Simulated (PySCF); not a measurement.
# B₂ClH₄N: core binding energies at several levels of theory, part 3 of 3

PySCF 2.14.0. Atoms count from 0.

## 9. X-ray photoelectron lines: SCAN, X2C

What the job is given:

```
{"job": {"kind": "xps", "basis": "def2-TZVP"}, "charge": 0, "multiplicity": 1}
B     -1.172227     0.678341    -0.000904
N      0.089822     0.089408    -0.267463
B      1.270038     0.300669     0.488167
Cl     2.760882    -0.511530     0.022139
H     -2.105277     0.419359    -0.722698
H     -1.282471     1.421947     0.942256
H      0.163171    -0.535586    -1.066259
H      1.274662     1.024673     1.446481
```

Method: delta-SCF UKS SCAN, def2-TZVP on the ionised atom, pcseg-1 elsewhere, spin-free X2C.

What it wrote:

```text
ground state, core basis on atom 0 (B), 97 functions
  cycle   1  E = -568.38773795  |g| = 3.66e-01
  cycle   2  E = -568.36038891  |g| = 5.04e-01
  cycle   3  E = -568.41905230  |g| = 8.63e-02
  cycle   4  E = -568.42103869  |g| = 1.90e-02
  cycle   5  E = -568.42112311  |g| = 8.22e-03
  cycle   6  E = -568.42114471  |g| = 1.80e-03
  cycle   7  E = -568.42114421  |g| = 2.80e-04
  E(ground) = -568.43120349 Eh
hole in B 1s of atom 0
  cycle   1  E = -560.79504612  |g| = 1.13e+00
  cycle   2  E = -558.78810035  |g| = 1.70e+00
  cycle   3  E = -560.88013661  |g| = 6.40e-01
  cycle   4  E = -561.15766458  |g| = 2.06e-01
  cycle   5  E = -561.15150544  |g| = 2.61e-01
  cycle   6  E = -561.18554457  |g| = 2.28e-02
  cycle   7  E = -561.18596726  |g| = 1.23e-02
  cycle   8  E = -561.18615234  |g| = 8.53e-03
  cycle   9  E = -561.18629772  |g| = 5.27e-03
  cycle  10  E = -561.18638427  |g| = 4.45e-03
  cycle  11  E = -561.18643915  |g| = 2.57e-03
  cycle  12  E = -561.18645836  |g| = 8.01e-04
  cycle  13  E = -561.18645948  |g| = 2.58e-04
  E(ion) = -561.19706245 Eh   <S^2> = 0.8517   hole on atom = 1.000   binding energy = 196.851 eV
ground state, core basis on atom 1 (N), 97 functions
  cycle   1  E = -568.43797600  |g| = 1.08e-02
  cycle   2  E = -568.43797558  |g| = 8.48e-03
  cycle   3  E = -568.43798762  |g| = 3.89e-03
  cycle   4  E = -568.43799212  |g| = 1.03e-03
  cycle   5  E = -568.43799101  |g| = 1.82e-04
  E(ground) = -568.44553629 Eh
hole in N 1s of atom 1
  cycle   1  E = -552.82640458  |g| = 1.81e+00
  cycle   2  E = -552.14993359  |g| = 1.91e+00
  cycle   3  E = -553.39441793  |g| = 4.85e-01
  cycle   4  E = -553.46130157  |g| = 2.71e-01
  cycle   5  E = -553.50727135  |g| = 5.56e-02
  cycle   6  E = -553.50895757  |g| = 7.10e-03
  cycle   7  E = -553.50898937  |g| = 2.88e-03
  cycle   8  E = -553.50899477  |g| = 7.82e-04
  cycle   9  E = -553.50899587  |g| = 2.60e-04
  E(ion) = -553.51472154 Eh   <S^2> = 0.7643   hole on atom = 1.000   binding energy = 406.288 eV
ground state, core basis on atom 2 (B), 97 functions
  cycle   1  E = -568.42351947  |g| = 3.91e-02
  cycle   2  E = -568.42310176  |g| = 5.24e-02
  cycle   3  E = -568.42389188  |g| = 4.16e-03
  cycle   4  E = -568.42389969  |g| = 1.88e-03
  cycle   5  E = -568.42389731  |g| = 6.55e-04
  cycle   6  E = -568.42389765  |g| = 1.01e-04
  E(ground) = -568.43448828 Eh
hole in B 1s of atom 2
  cycle   1  E = -560.75430250  |g| = 1.14e+00
  cycle   2  E = -558.62463344  |g| = 1.85e+00
  cycle   3  E = -560.88176679  |g| = 6.31e-01
  cycle   4  E = -561.13080453  |g| = 1.90e-01
  cycle   5  E = -561.13266104  |g| = 1.90e-01
  cycle   6  E = -561.14782448  |g| = 6.31e-02
  cycle   7  E = -561.15022144  |g| = 1.91e-02
  cycle   8  E = -561.15045968  |g| = 6.33e-03
  cycle   9  E = -561.15052798  |g| = 4.22e-03
  cycle  10  E = -561.15056555  |g| = 3.22e-03
  cycle  11  E = -561.15057741  |g| = 3.07e-03
  cycle  12  E = -561.15058194  |g| = 6.17e-04
  cycle  13  E = -561.15058026  |g| = 5.41e-04
  cycle  14  E = -561.15058039  |g| = 4.38e-04
  E(ion) = -561.16004447 Eh   <S^2> = 0.7962   hole on atom = 0.998   binding energy = 197.948 eV
ground state, core basis on atom 3 (Cl), 99 functions
  cycle   1  E = -568.43809614  |g| = 3.91e-02
  cycle   2  E = -568.43808601  |g| = 2.63e-02
  cycle   3  E = -568.43822196  |g| = 1.17e-02
  cycle   4  E = -568.43826036  |g| = 2.38e-03
  cycle   5  E = -568.43826067  |g| = 5.15e-04
  cycle   6  E = -568.43826175  |g| = 1.50e-04
  E(ground) = -568.43025220 Eh
hole in Cl 1s of atom 3
  cycle   1  E = -463.22210107  |g| = 3.72e+00
  cycle   2  E = -463.15152701  |g| = 1.91e+00
  cycle   3  E = -463.91308702  |g| = 7.89e-01
  cycle   4  E = -464.28141109  |g| = 2.33e-01
  cycle   5  E = -464.29625421  |g| = 1.70e-01
  cycle   6  E = -464.30961613  |g| = 2.48e-02
  cycle   7  E = -464.30991304  |g| = 5.57e-03
  cycle   8  E = -464.30993054  |g| = 1.28e-03
  cycle   9  E = -464.30993078  |g| = 6.20e-04
  cycle  10  E = -464.30993019  |g| = 1.91e-04
  E(ion) = -464.31474516 Eh   <S^2> = 0.7518   hole on atom = 1.000   binding energy = 2833.127 eV
hole in Cl 2p of atom 3
  cycle   1  E = -560.35739780  |g| = 1.62e+00
  cycle   2  E = -560.10796501  |g| = 1.30e+00
  cycle   3  E = -560.70082265  |g| = 3.97e-01
  cycle   4  E = -560.77797724  |g| = 2.20e-01
  cycle   5  E = -560.79963852  |g| = 6.96e-02
  cycle   6  E = -560.80196692  |g| = 1.39e-02
  cycle   7  E = -560.80206421  |g| = 3.02e-03
  cycle   8  E = -560.80206664  |g| = 1.76e-03
  cycle   9  E = -560.80206841  |g| = 3.12e-04
  E(ion) = -560.80431955 Eh   <S^2> = 0.7512   hole on atom = 1.001   binding energy = 207.512 eV
  2p3/2 = 206.934 eV   2p1/2 = 208.555 eV
```

It took 13 s on 1 thread of Arm Neoverse V2, shared host; peak memory 0.43 GiB.

The holes in one table. −ε is the ground-state orbital energy:

```
       hole  stands for                environment  ΔSCF (eV; 2p as the shell's mean)  −ε (eV)   ⟨S²⟩
  B1s on B0          B0     boron bonded to N, 2 H                  196.85 (doubtful)    180.6  0.852
  N1s on N1          N1  nitrogen bonded to 2 B, H                             406.29    386.6  0.764
  B1s on B2          B2   boron bonded to Cl, N, H                             197.95    181.8  0.796
Cl1s on Cl3         Cl3       chlorine bonded to B                            2833.13   2764.6  0.752
Cl2p on Cl3         Cl3       chlorine bonded to B                             207.47    193.9  0.751
```

Doubtful: the ion did not converge, its hole moved, or its ⟨S²⟩ is well above 0.75.

With the spin-orbit splitting: Cl3 2p3/2 206.93, 2p1/2 208.56 eV. The table gives each 2p level as the mean over the whole 2p shell (two parts 2p3/2, one part 2p1/2), which differs a little from the single hole in the log.

## 10. X-ray photoelectron lines: SCAN, non-relativistic

The job, as its differences from that of step 9:

```diff
@@ -1,2 +1,2 @@
-{"job": {"kind": "xps", "basis": "def2-TZVP"}, "charge": 0, "multiplicity": 1}
+{"job": {"kind": "xps", "x2c": false}, "charge": 0, "multiplicity": 1}
 B     -1.172227     0.678341    -0.000904
```

Method: delta-SCF UKS SCAN, pcX-2 on the ionised atom, pcseg-1 elsewhere, non-relativistic.

What it wrote:

```text
ground state, core basis on atom 0 (B), 111 functions
  cycle   1  E = -567.08990105  |g| = 3.59e-01
  cycle   2  E = -567.06290774  |g| = 4.97e-01
  cycle   3  E = -567.11971969  |g| = 8.49e-02
  cycle   4  E = -567.12162750  |g| = 1.92e-02
  cycle   5  E = -567.12171553  |g| = 8.12e-03
  cycle   6  E = -567.12173378  |g| = 1.83e-03
  cycle   7  E = -567.12173407  |g| = 3.04e-04
  E(ground) = -567.13222462 Eh
hole in B 1s of atom 0
  cycle   1  E = -559.49703388  |g| = 1.15e+00
  cycle   2  E = -557.39635833  |g| = 1.89e+00
  cycle   3  E = -559.65874634  |g| = 5.74e-01
  cycle   4  E = -559.88212306  |g| = 1.92e-01
  cycle   5  E = -559.87217308  |g| = 2.42e-01
  cycle   6  E = -559.90187936  |g| = 2.25e-02
  cycle   7  E = -559.90223946  |g| = 1.44e-02
  cycle   8  E = -559.90245597  |g| = 9.72e-03
  cycle   9  E = -559.90259853  |g| = 6.26e-03
  cycle  10  E = -559.90269101  |g| = 5.16e-03
  cycle  11  E = -559.90276595  |g| = 2.22e-03
  cycle  12  E = -559.90277926  |g| = 9.16e-04
  cycle  13  E = -559.90278198  |g| = 3.69e-04
  E(ion) = -559.91285186 Eh   <S^2> = 0.8724   hole on atom = 1.000   binding energy = 196.449 eV
ground state, core basis on atom 1 (N), 111 functions
  cycle   1  E = -567.14035106  |g| = 4.42e-02
  cycle   2  E = -567.14035596  |g| = 8.26e-03
  cycle   3  E = -567.14034309  |g| = 1.01e-02
  cycle   4  E = -567.14037427  |g| = 7.53e-04
  cycle   5  E = -567.14037061  |g| = 2.89e-04
  E(ground) = -567.14758157 Eh
hole in N 1s of atom 1
  cycle   1  E = -551.53412989  |g| = 1.86e+00
  cycle   2  E = -550.81530272  |g| = 2.10e+00
  cycle   3  E = -552.14909349  |g| = 4.30e-01
  cycle   4  E = -552.18195714  |g| = 2.91e-01
  cycle   5  E = -552.23523187  |g| = 5.26e-02
  cycle   6  E = -552.23670581  |g| = 8.42e-03
  cycle   7  E = -552.23674615  |g| = 3.21e-03
  cycle   8  E = -552.23675424  |g| = 9.75e-04
  cycle   9  E = -552.23675397  |g| = 2.74e-04
  E(ion) = -552.24229208 Eh   <S^2> = 0.7656   hole on atom = 1.000   binding energy = 405.594 eV
ground state, core basis on atom 2 (B), 111 functions
  cycle   1  E = -567.12334970  |g| = 4.62e-02
  cycle   2  E = -567.12304272  |g| = 4.67e-02
  cycle   3  E = -567.12361779  |g| = 1.09e-02
  cycle   4  E = -567.12365141  |g| = 1.60e-03
  cycle   5  E = -567.12365043  |g| = 4.81e-04
  E(ground) = -567.13474244 Eh
hole in B 1s of atom 2
  cycle   1  E = -559.45384435  |g| = 1.17e+00
  cycle   2  E = -557.23468340  |g| = 2.03e+00
  cycle   3  E = -559.66486233  |g| = 5.42e-01
  cycle   4  E = -559.84971927  |g| = 1.70e-01
  cycle   5  E = -559.85585355  |g| = 1.33e-01
  cycle   6  E = -559.86242149  |g| = 5.76e-02
  cycle   7  E = -559.86404780  |g| = 2.36e-02
  cycle   8  E = -559.86443483  |g| = 9.36e-03
  cycle   9  E = -559.86452505  |g| = 4.10e-03
  cycle  10  E = -559.86455878  |g| = 3.34e-03
  cycle  11  E = -559.86458011  |g| = 1.41e-03
  cycle  12  E = -559.86458328  |g| = 8.92e-04
  cycle  13  E = -559.86458421  |g| = 2.39e-04
  E(ion) = -559.87348263 Eh   <S^2> = 0.8058   hole on atom = 1.000   binding energy = 197.589 eV
ground state, core basis on atom 3 (Cl), 122 functions
  cycle   1  E = -567.15288541  |g| = 3.32e-02
  cycle   2  E = -567.15291476  |g| = 1.56e-02
  cycle   3  E = -567.15294325  |g| = 9.20e-03
  cycle   4  E = -567.15296314  |g| = 3.55e-03
  cycle   5  E = -567.15296569  |g| = 5.04e-04
  cycle   6  E = -567.15296396  |g| = 2.22e-04
  E(ground) = -567.14406483 Eh
hole in Cl 1s of atom 3
  cycle   1  E = -462.32777749  |g| = 5.42e+00
  cycle   2  E = -462.60892171  |g| = 2.21e+00
  cycle   3  E = -463.18863862  |g| = 8.30e-01
  cycle   4  E = -463.48334549  |g| = 3.55e-01
  cycle   5  E = -463.53072110  |g| = 1.96e-01
  cycle   6  E = -463.54789694  |g| = 2.63e-02
  cycle   7  E = -463.54815531  |g| = 1.09e-02
  cycle   8  E = -463.54821638  |g| = 2.39e-03
  cycle   9  E = -463.54821790  |g| = 9.75e-04
  cycle  10  E = -463.54821937  |g| = 2.83e-04
  E(ion) = -463.55048315 Eh   <S^2> = 0.7521   hole on atom = 1.000   binding energy = 2818.925 eV
hole in Cl 2p of atom 3
  cycle   1  E = -559.08439608  |g| = 1.70e+00
  cycle   2  E = -559.01241320  |g| = 1.30e+00
  cycle   3  E = -559.46867402  |g| = 3.44e-01
  cycle   4  E = -559.51380072  |g| = 2.17e-01
  cycle   5  E = -559.53558393  |g| = 5.33e-02
  cycle   6  E = -559.53691838  |g| = 1.16e-02
  cycle   7  E = -559.53698414  |g| = 3.08e-03
  cycle   8  E = -559.53698870  |g| = 1.20e-03
  cycle   9  E = -559.53699025  |g| = 3.84e-04
  E(ion) = -559.53874467 Eh   <S^2> = 0.7513   hole on atom = 1.001   binding energy = 206.951 eV
  2p3/2 = 206.369 eV   2p1/2 = 207.995 eV
```

Run time: 14 s. Hardware: 1 thread of Arm Neoverse V2, shared host; peak memory 0.43 GiB.

Binding energies by hole, beside the orbital energy of the ground state; the difference holds orbital relaxation and, for a density functional, its self-interaction error:

```
       hole  stands for                environment  ΔSCF (eV; 2p as the shell's mean)  −ε (eV)   ⟨S²⟩
  B1s on B0          B0     boron bonded to N, 2 H                  196.45 (doubtful)    180.6  0.872
  N1s on N1          N1  nitrogen bonded to 2 B, H                             405.59    386.6  0.766
  B1s on B2          B2   boron bonded to Cl, N, H                             197.59    181.8  0.806
Cl1s on Cl3         Cl3       chlorine bonded to B                            2818.92   2753.8  0.752
Cl2p on Cl3         Cl3       chlorine bonded to B                             206.91    193.6  0.751
```

Doubtful: the ion did not converge, its hole moved, or its ⟨S²⟩ is well above 0.75.

With the spin-orbit splitting: Cl3 2p3/2 206.37, 2p1/2 208.00 eV. The table gives each 2p level as the mean over the whole 2p shell (two parts 2p3/2, one part 2p1/2), which differs a little from the single hole in the log.

## 11. Summary of results

What follows sums up all 3 parts.

| quantity | value |
| --- | --- |
| point group | Cs |
| rotational constants (main isotopes) | 41.20, 2.57, 2.42 GHz |
| N1s binding energies, SCAN/pcX-2 | N1 405.80 eV |
| B1s binding energies, SCAN/pcX-2 (standing for 1 of 2 atoms) | B2 197.63 eV |
| Cl1s binding energies, SCAN/pcX-2 | Cl3 2828.97 eV |
| Cl2p binding energies, SCAN/pcX-2 | Cl3 206.92 eV |
| B1s binding energies, PBE0/pcX-2 | B2 197.22, B0 196.12 eV |
| N1s binding energies, PBE0/pcX-2 | N1 405.22 eV |
| Cl1s binding energies, PBE0/pcX-2 | Cl3 2825.93 eV |
| Cl2p binding energies, PBE0/pcX-2 | Cl3 206.35 eV |
| B1s binding energies, PBE/pcX-2 | B2 196.67, B0 195.61 eV |
| N1s binding energies, PBE/pcX-2 | N1 404.92 eV |
| Cl1s binding energies, PBE/pcX-2 | Cl3 2824.49 eV |
| Cl2p binding energies, PBE/pcX-2 | Cl3 205.94 eV |
| N1s binding energies, HF/pcX-2 | N1 405.20 eV |
| Cl1s binding energies, HF/pcX-2 | Cl3 2829.88 eV |
| Cl2p binding energies, HF/pcX-2 | Cl3 206.32 eV |
| N1s binding energies, SCAN/pcX-1 | N1 405.85 eV |
| B1s binding energies, SCAN/pcX-1 (standing for 1 of 2 atoms) | B2 197.65 eV |
| Cl1s binding energies, SCAN/pcX-1 | Cl3 2829.00 eV |
| Cl2p binding energies, SCAN/pcX-1 | Cl3 207.03 eV |
| N1s binding energies, SCAN/def2-TZVP | N1 406.29 eV |
| B1s binding energies, SCAN/def2-TZVP (standing for 1 of 2 atoms) | B2 197.95 eV |
| Cl1s binding energies, SCAN/def2-TZVP | Cl3 2833.13 eV |
| Cl2p binding energies, SCAN/def2-TZVP | Cl3 207.47 eV |
| N1s binding energies, SCAN/pcX-2, non-relativistic | N1 405.59 eV |
| B1s binding energies, SCAN/pcX-2, non-relativistic (standing for 1 of 2 atoms) | B2 197.59 eV |
| Cl1s binding energies, SCAN/pcX-2, non-relativistic | Cl3 2818.92 eV |
| Cl2p binding energies, SCAN/pcX-2, non-relativistic | Cl3 206.91 eV |
| property runs in this session | 8, of which 1 failed and 0 gave unsound results |

Single values in the summary come from the first sound run of each kind (SCAN/pcX-2), which need not be the best level. The start of the PBE0/def2-SVP relaxation was shaken at random by about 0.01 Å, so part of the energy gained, and of the first lengths quoted, undoes that. The optimisation took 5 steps and gained 0.070 eV; among the close pairs (by a distance rule), B0–N1 changed most, from 1.379 to 1.418 Å. No frequency check was run at this level, so the end point may be a saddle. At PBE0/pcX-2: B2 (boron bonded to Cl, N, H) binds its B1s electron 1.10 eV more tightly than B0 (boron bonded to N, 2 H). At PBE/pcX-2: The B1s levels kept as sound span 1.06 eV, from B0 (boron bonded to N, 2 H) up to B2 (boron bonded to Cl, N, H).
